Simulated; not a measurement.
# TiGaSe3: a trial structure relaxed, part 2 of 2

Aim: relax a trial structure of TiGaSe3 and see where it ends.

DFT PBE, scalar-relativistic, plane waves, PAW. The steps go on from the part before.

## Step 4: Relaxation on the finer mesh

The end of the coarse run is made exact in the group found at a tolerance of 0.06 Å and reduced to its primitive cell.

input.yaml reads:

```yaml
crystal:
  lattice:
    - [4.9125412016, 0.0, 0.0]
    - [0.0, 4.9125412016, 0.0]
    - [0.0, 0.0, 4.9125412016]
  atoms:
    - { symbol: Ti, position: [0.5, 0.5, 0.5], spin: 1.83 }
    - { symbol: Ga, position: [0.0, 0.0, 0.0] }
    - { symbol: Se, position: [0.5, 0.0, 0.0], spin: -0.16 }
    - { symbol: Se, position: [0.0, 0.5, 0.0], spin: -0.16 }
    - { symbol: Se, position: [0.0, 0.0, 0.5], spin: -0.16 }
basis:
  ecutwfc: 420
kpoints:
  mp_grid: { grid: [8, 8, 8] }
hamiltonian:
  xc: pbe
scf:
  occupations: { method: gaussian, width: 0.1 }
output:
  forces: true
  stress: true
  eigenvalues: true
  populations: true
magnetization:
  spin_polarized: true
relax:
  adjacent_minimum: "off"
  f_tol: 0.01
  max_steps: 80
  cell: { stress_tol: 0.05 }
```

On the command line:

```bash
$ dft run input.yaml --threads 1 --pin off --max-ram 2560MiB --backend cpu --events-out ev --progress --plain --runs-dir out
```

Standard output, cut to the lines that bear on the results:

```text
Warning: RAYON_NUM_THREADS=1 ignored (pool sized by the plan → 1); use --threads N
[...]
Pseudopotentials: kind: paw
Pseudopotential: Ti, paw, valence charge 12, recommended cutoff 420 eV (normal), Ti.paw
Pseudopotential: Ga, paw, valence charge 13, recommended cutoff 420 eV (normal), Ga.paw
Pseudopotential: Se, paw, valence charge 16, recommended cutoff 420 eV (normal), Se.paw
Functional definition: PBE
[...]
Crystal: 5 atoms, lattice volume = 118.555 Å³
Basis set: ecut = 420 eV, 2325 PW (Γ), exchange–correlation on 72×72×72 points (8 copies of the dense FFT grid, shifted against one another)
Bands: 46, of which v1, the nominal top of the filled ones, is band 37 counted from 1 (36 counted from 0)
Symmetry: 48 space group operations
Space group: Pm-3m (ITA 221), of the structure as read, at distance tolerance 4.9e-5 Å
[...]
  cell:  # Å, volume = 119.0789 Å³
    - [4.91977208762098, -9.629649721936178e-35, 9.629649721936178e-35]
    - [-1.6049416203226964e-34, 4.91977208762098, 1.6049416203226965e-35]
    - [9.629649721936178e-35, 1.6049416203226965e-35, 4.91977208762098]
  atoms:
    - { symbol: Ti, position: [0.49999999999999994, 0.49999999999999994, 0.49999999999999994] }
    - { symbol: Ga, position: [1.306811733039489e-36, -2.515612586101015e-35, 1.0454493864315904e-35] }
    - { symbol: Se, position: [0.49999999999999994, 1.0781196797575779e-35, -7.514167464977058e-36] }
    - { symbol: Se, position: [-6.07667455863362e-35, 0.49999999999999994, -5.8806527986776976e-36] }
    - { symbol: Se, position: [-2.8096452260349e-35, -1.2088008530615266e-35, 0.49999999999999994] }
--- Löwdin populations: 5 sites ---
  site symbol       q [e]    m [muB]
     0     Ti     11.0139     1.8896
     1     Ga     12.9937     0.0110
     2     Se     16.2454    -0.1699
     3     Se     16.2454    -0.1699
     4     Se     16.2454    -0.1699
  spilling = 0.003510 (of n_electrons = 73.000000)
```

Wall time 48 s (1 thread of Intel Xeon Gold 6455B (Sapphire Rapids), shared host); peak memory 0.66 GiB.

The steps of the relaxation:

| step | energy from step 1 (eV/cell) | largest force component (eV/Å) | pressure (GPa) | volume (Å³) |
| --- | --- | --- | --- | --- |
| 1 | 0.0000 | 0.0000 | 0.28 | 118.55 |
| 2 | -0.0004 | 0.0000 | 0.03 | 119.08 |
| 3 | -0.0005 | 0.0000 | 0.03 | 119.08 |

Step 1 is the start. Step 3 repeats the geometry before it on a plane-wave basis chosen anew for that cell, so its energy need not be comparable with the rows above.

|  | before | after | change |
| --- | --- | --- | --- |
| a (Å) | 4.913 | 4.920 | +0.1 % |
| b (Å) | 4.913 | 4.920 | +0.1 % |
| c (Å) | 4.913 | 4.920 | +0.1 % |
| volume (Å³/atom) | 23.71 | 23.82 | +0.4 % |
| shortest distance (Å) | 2.456 | 2.460 | +0.1 % |
| space group (0.01 Å) | Pm-3m | Pm-3m | same |

Forces and stress were held to the start's 48 operations: a distortion of lower symmetry was not tested.

Site by site:

```
atom  moment in the atom's sphere (μB)  Löwdin electrons
 Ti1                              1.70             11.01
 Ga2                              0.00             12.99
 Se3                             -0.10             16.25
 Se4                             -0.10             16.25
 Se5                             -0.10             16.25
```

The Löwdin counts miss 0.26 of the 73 electrons, which the atomic orbitals do not span, so they are no charges.

## Step 5: Outcome

This closing draws on all 2 parts. Changes of volume or cell count from the first structure of part 1.

```
                              quantity                                                                      value
symmetry at the end (tolerance 0.05 Å)                                                space group Pm-3m (No. 221)
                     conventional cell  a = 4.920 Å, b = 4.920 Å, c = 4.920 Å, α = 90.00°, β = 90.00°, γ = 90.00°
                                volume                                                              23.82 Å³/atom
              energy over the elements                                                              +0.23 eV/atom
                       gap on the mesh                                                               none (metal)
                          total moment                                                               1.41 μB/cell
```

**Reading.** The space group Pm-3m (No. 221) is kept, and the volume per atom shrinks by 14.9 % from the first guess. With a positive formation energy it can't be a ground state. No finished test with a distortion of lower symmetry is shown, so the end may be a saddle point. Other magnetic orders were not searched.
